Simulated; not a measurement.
# ScH3 (BiF3 type): from the first guess to the electronic structure, part 2 of 2

What volume does ScH3 (BiF3 type) take, and is it a metal or an insulator at this level? The pressure is brought towards zero step by step, and the electronic structure follows. This structure was made by substitution into a known type, so it needn't be the compound's stable form.

DFT PBE, scalar-relativistic, plane waves, PAW.

## 8. Bands and density of states at the final cell

The input, input.yaml:

```yaml
crystal:
  lattice:
    - [0.0, 2.3797777876, 2.3797777876]
    - [2.3797777876, 0.0, 2.3797777876]
    - [2.3797777876, 2.3797777876, 0.0]
  atoms:
    - { symbol: Sc, position: [0.0, 0.0, 0.0] }
    - { symbol: H, position: [0.5, 0.5, 0.5] }
    - { symbol: H, position: [0.25, 0.25, 0.25] }
    - { symbol: H, position: [0.75, 0.75, 0.75] }
basis:
  ecutwfc: 420
  ecutrho_ratio: 4
kpoints:
  mp_grid: { grid: [12, 12, 12] }
  band_path:
    path:
      - [[0.0, 0.0, 0.0], [0.5, 0.0, 0.5], [0.625, 0.25, 0.625]]
      - [[0.375, 0.375, 0.75], [0.0, 0.0, 0.0], [0.5, 0.5, 0.5], [0.5, 0.25, 0.75], [0.5, 0.0, 0.5]]
    npoints: 14
hamiltonian:
  xc: pbe
scf:
  occupations: { method: gaussian, width: 0.05 }
  n_extra_bands: 13
output:
  forces: true
  stress: true
  eigenvalues: true
  populations: true
  dos: { projected: true, de: 0.02, nscf_kmesh: { grid: [18, 18, 18] } }
  bader: true
  write_density: true
  write_potential: true
  elf: true
  volumetric_format: npy
```

On the command line:

```
$ dft run input.yaml --threads 2 --pin off --max-ram 2662MiB --backend cpu --events-out ev --progress --plain --runs-dir out
```

The log of the run:

```text
Warning: RAYON_NUM_THREADS=2 ignored (pool sized by the plan → 2); use --threads N
scf.n_extra_bands = 13 over 7 filled bands (N_el = 14.0): the run solves 20 bands
Engine: dft, aarch64-unknown-linux-gnu
Pseudopotentials: kind: paw
Pseudopotential: Sc, paw, valence charge 11, recommended cutoff 420 eV (normal), Sc.paw
Pseudopotential: H, paw, valence charge 1, recommended cutoff 420 eV (normal), H.paw
Functional definition: PBE
  parameter kappa = 0.804
  parameter beta = 0.06672455060314922
  exchange = pbe_x(kappa = kappa, mu = beta*pi^2/3)
  correlation = pbe_c(beta = beta)
Crystal: 4 atoms, lattice volume = 26.955 Å³
Basis set: ecut = 420 eV, 531 PW (Γ), exchange–correlation on 48×48×48 points (8 copies of the dense FFT grid, shifted against one another)
Bands: 20, of which v1, the nominal top of the filled ones, is band 7 counted from 1 (6 counted from 0)
Symmetry: 48 space group operations
Space group: Fm-3m (ITA 225), of the structure as read, at distance tolerance 3.0e-5 Å
k-points: 72 of 1728
Non-local potential: Sc, projectors of the file, l = 0: 3, l = 1: 2, l = 2: 3, l = 3: 1
Non-local potential: H, projectors of the file, l = 0: 2, l = 1: 1
PAW form: soft (Blöchl's): semilocal exchange-correlation on the pseudo side does not see the compensation charge
PAW one-centre angular grid: Sc, 590 points (default); XC on 64 Gauss nodes
PAW one-centre angular grid: H, 110 points (default); XC on 64 Gauss nodes
Initial density: superposition of atomic densities (neutral atoms: chi_scale 0, normalization atom), corrected by the library's trained network
Initial wavefunctions: pseudopotential atomic-orbital guess
Functional: x = pbe(κ = 0.804, μ = 0.2195149727645171), c = pbe(β = 0.06672455060314922)
SCF iter   1: F=—  HF=-2185.146212 eV  |F-HF|=—  |Δ(HF+E_count)|=         —  Δρ=5.84e-3  dr2=8.12e-3  ethr=1.77e-3  ⟨swp⟩=5.0  Hψ=5761  notcnv=0  defer=119
preconditioner: auto → none  [metal: Δε(μ)=0.015 eV  Ē_g=15.847 eV  σ=0.050 eV  W_gap=0.16  n_scr=8 (ndim 8)  ℏωp=17.5 eV  f_vac=0.000  D(μ)=1.36/eV (n_scr^D=14)  sad-step TF]
SCF iter   2: F=—  HF=-2185.144024 eV  |F-HF|=—  |Δ(HF+E_count)|=   2.19e-3  Δρ=4.09e-3  dr2=4.26e-3  ethr=5.80e-5  ⟨swp⟩=1.0  Hψ=2016  notcnv=0  defer=171
SCF iter   3: F=—  HF=-2185.142412 eV  |F-HF|=—  |Δ(HF+E_count)|=   1.61e-3  Δρ=5.55e-4  dr2=8.47e-5  ethr=3.04e-5  ⟨swp⟩=1.8  Hψ=1219  notcnv=0  defer=171
SCF iter   4: F=—  HF=-2185.142369 eV  |F-HF|=—  |Δ(HF+E_count)|=   4.33e-5  Δρ=7.34e-5  dr2=4.56e-7  ethr=6.05e-7  ⟨swp⟩=1.9  Hψ=1137  notcnv=0  defer=171
iter 5 did not close the SCF: its close was put off for the readings that it lacked (scf_convergence_deferred on its scf_iter line)
SCF iter   5: F=-2185.142370 eV  HF=-2185.142370 eV  |F-HF|=1.47e-8  |Δ(HF+E_count)|=   7.52e-7  Δρ=1.55e-5  dr2=2.40e-8  ethr=3.26e-9  ⟨swp⟩=2.0  Hψ=1260  notcnv=0  defer=171
SCF iter   6: F=-2185.142370 eV  HF=-2185.142370 eV  |F-HF|=1.47e-9  |Δ(HF+E_count)|=   1.94e-8  Δρ=2.36e-6  dr2=1.71e-9  ethr=1.71e-10  ⟨swp⟩=7.7  Hψ=6889  notcnv=0
SCF 1 converged in 6 iterations: F = -2185.142370 eV  dr2 = 1.71e-9
NSCF: frozen V_eff on 86 k-points
NSCF: frozen V_eff on 195 k-points
SCF converged after 6 iterations
Free energy (F): -2185.142370 eV
Harris-Foulkes:  -2185.142370 eV  (|F-HF|=1.47e-9)
Internal energy: -2185.140708 eV  (E = F + TS)
E sigma→0 (E₀):  -2185.141539 eV
Entropy (-TS):   -0.001662 eV (-0.415 meV/atom)
Fermi energy:    10.881779 eV
--- Per-component energies (eV) ---
  E_band       = -155.660480
  E_kinetic    = 305.727511
  E_local      = -793.626592  (includes V_loc(G=0)·N_el)
  E_nonlocal   = 84.834807
  E_hartree    = 266.166524
  E_xc         = -134.021956
  E_vxc        = -167.780098  (∫ρ·V_xc dr)
  E_paw        = -956.416425  (= ΣΔE_a)
  E_vpaw       = -117.146874  (= ΣTr[D̂ρ^β])
  E_aug_tail   = -0.003484  (compensation charges beyond the density's cutoff)
  E_ewald      = -957.801094
  E_smearing   = -0.001662  (= −TS)
  E_closure    = 0.000000  (closes the sum)
  Σ components = -2185.142370   (vs F -2185.142370, Δ=0.00e0)
--- Forces (eV/Å), atoms counted from 1 ---
  atom   1  Sc    -0.00000000     0.00000000     0.00000000
  atom   2  H      0.00000000    -0.00000000    -0.00000000
  atom   3  H      0.00000000    -0.00000000     0.00000000
  atom   4  H     -0.00000000     0.00000000     0.00000000
  max |Σ_I F_I| component: 1.45e-19 eV/Å
--- Stress (GPa, compression-positive) ---
       -0.028011       0.000000       0.000000
       -0.000000      -0.028011      -0.000000
       -0.000000      -0.000000      -0.028011
  P = ⅓ Tr σ = -0.0280 GPa (-0.280 kbar)
--- Band table (eV; the first three rows and the last of 72) ---
  k-point 0: bands = ["-39.5290", "-18.0000", "-18.0000", "-18.0000", "-0.4023", "10.0534", "10.8590", "10.8590", "10.8590", "12.5683", "12.5683", "13.3251", "22.3770", "22.3770", "22.3770", "26.8568", "26.8568", "26.8568", "30.7891", "30.7891"]
  k-point 1: bands = ["-39.5258", "-18.0260", "-18.0030", "-18.0030", "-0.2493", "9.0364", "10.9222", "10.9222", "11.9580", "12.5041", "12.5041", "13.0611", "22.4290", "22.5443", "22.5443", "26.6506", "26.6995", "26.6995", "30.1532", "30.2843"]
  k-point 2: bands = ["-39.5171", "-18.0962", "-18.0110", "-18.0110", "0.1941", "7.8401", "11.0526", "11.0526", "12.1575", "12.4032", "12.4032", "13.6790", "21.8151", "22.9410", "22.9410", "26.0957", "26.0957", "27.1626", "29.8926", "29.8986"]
  k-point 71: bands = ["-39.4655", "-18.2373", "-18.2373", "-18.1254", "5.0264", "5.1254", "5.1254", "11.5313", "13.5563", "14.4883", "14.4883", "15.1016", "15.8888", "21.8589", "21.8589", "22.9649", "29.8976", "32.0315", "32.0315", "33.2937"]
--- Löwdin populations: 4 sites ---
  site symbol       q [e]
     0     Sc     10.3725
     1      H      1.1552
     2      H      1.2188
     3      H      1.2188
  spilling = 0.002476 (of n_electrons = 14.000000)
--- Bader charges: 4 sites ---
  site symbol  charge [e]  shift [e]
     0     Sc      1.6508     0.0004
     1      H     -0.4481     0.0000
     2      H     -0.6013     0.0002
     3      H     -0.6014     0.0002
  estimated error of the sums over rays = 5.0e-4 e
```

Run time: 9.4 s. Hardware: 2 threads of Arm Neoverse V2, shared host; peak memory 0.32 GiB.

Read off: volume 6.739 Å³/atom, pressure -0.03 GPa, metallic.

Band energies at the corners of the path (eV from the Fermi level), the three nearest on each side:

```csv
point,filled,empty
Γ,-0.02 -0.02 -0.02,1.69 1.69 2.44
X,-6.39 -5.83 -5.63,2.58 2.67 2.67
U,-6.38 -5.66 -5.47,1.40 2.29 2.99
K,-6.38 -5.66 -5.47,1.40 2.29 2.99
L,-0.36 -0.13 -0.13,2.49 2.49 4.41
W,-5.86 -5.76 -5.76,0.65 2.67 3.61
```

Bands that cross the Fermi level on the path (counted from 0), with the number of crossings: 6: 6, 7: 5, 8: 5.

The density of states, summed over windows 1 eV wide (Fermi level at zero):

```csv
from,to,total,Sc 3d,H 1s
-7,-6,0.89,0.26,0.58
-6,-5,1.41,0.55,0.82
-5,-4,0.78,0.33,0.43
-4,-3,0.56,0.25,0.30
-3,-2,0.41,0.19,0.21
-2,-1,0.28,0.14,0.14
-1,0,0.19,0.12,0.07
0,1,1.74,1.62,0.04
1,2,1.71,1.49,0.15
2,3,3.06,2.59,0.36
3,4,1.43,0.83,0.46
4,5,1.78,0.87,0.54
5,6,0.69,0.20,0.14
```

Below -7 eV the file holds 1.3 more states, down to its end at -10 eV.

The projection uses the shells of the potentials' files: it has no valence p orbitals on Sc, so such weight is missing from the shares.

Axes a, b and c in the maps are those of this run's conventional cell (a, b, c = 4.760, 4.760, 4.760 Å).

Density in a lattice plane of the grid's cell (edges 4.76 and 4.76 Å, at 0.000 of the third edge), which holds Sc and H.

Ten even steps from ' ' (0.14 e/Å³) to '@' (7.37 e/Å³):
```
@@%%**--..              ..              ..--**%%
**++--..                                  ..--++
::::..                                      ..::
                                                
                                                
                                                
                    ..::::::..                  
                  ..--++**++--..                
..              ..--**%%@@%%**--..              
::..            ..==##@@@@@@##==..            ..
..              ..--**%%@@%%**--..              
                  ..--++**++--..                
                    ..::::::..                  
                                                
                                                
                                                
::::..                                      ..::
**++--..                                  ..--++
@@%%**--..              ..              ..--**%%
@@@@##==..            ..::..            ..==##@@
```
Columns run along the first of these edges and rows up along the second, over one cell in 24 and 20 even steps from the bottom left corner. Atoms in the plane (fractional): Sc at (0.00, 0.00), Sc at (0.50, 0.50), H at (0.00, 0.50), H at (0.50, 0.00).

ELF in the same plane.

Ten even steps from ' ' (0.00) to '@' (1.00):
```
::==**##==..  ..==%%@@@@@@@@@@%%==..  ..==##**==
****##**::    ..--++%%@@@@@@%%++--..    ::**##**
****++::..    ..::--++******++--::..    ..::++**
::::..      ..........::::::..........      ..::
        ..........              ..........      
::::..........      ..::::::..      ..........::
****++--::..    ..::++******++::..    ..::--++**
@@@@%%++--..    ::**##******##**::    ..--++%%@@
@@@@@@%%==..  ..==##**==::==**##==..  ..==%%@@@@
@@@@@@%%++..  ..++##++..  ..++##++..  ..++%%@@@@
@@@@@@%%==..  ..==##**==::==**##==..  ..==%%@@@@
@@@@%%++--..    ::**##******##**::    ..--++%%@@
****++--::..    ..::++******++::..    ..::--++**
::::..........      ..::::::..      ..........::
        ..........              ..........      
::::..      ..........::::::..........      ..::
****++::..    ..::--++******++--::..    ..::++**
****##**::    ..--++%%@@@@@@%%++--..    ::**##**
::==**##==..  ..==%%@@@@@@@@@@%%==..  ..==##**==
  ..++##++..  ..++%%@@@@@@@@@@%%++..  ..++##++..
```
Columns run along the first of these edges and rows up along the second, over one cell in 24 and 20 even steps from the bottom left corner. Atoms in the plane (fractional): Sc at (0.00, 0.00), Sc at (0.50, 0.50), H at (0.00, 0.50), H at (0.50, 0.00).

Both are smooth fields of the valence electrons: close to the nuclei they are not physical.

The highest ELF values outside the cores: 1.00 at H.

## 9. What came out

This closing draws on all 2 parts. Changes of volume or cell count from the first structure of part 1.

| quantity | value |
| --- | --- |
| space group | Fm-3m (No. 225) |
| conventional cell | a = 4.760 Å, b = 4.760 Å, c = 4.760 Å, α = 90.00°, β = 90.00°, γ = 90.00° |
| volume | 6.739 Å³/atom |
| pressure | -0.03 GPa |
| gap | none (metal) |
| states at the Fermi level | about 0.9 per eV per cell |
| Bader charges | Sc +1.65; H -0.45, -0.60 e |
| highest ELF outside the cores | 1.00, about 0.0 Å from H |

Over the 5 runs shown the cell moved from 9.31 to 6.74 Å³/atom, a change of -27.6 %, where the pressure is zero within 0.03 GPa. It comes out metallic; the largest share of the states at the Fermi level is Sc 3d (97 % of the projected weight). Sc gives up the most charge, +1.65 e by Bader's partition.
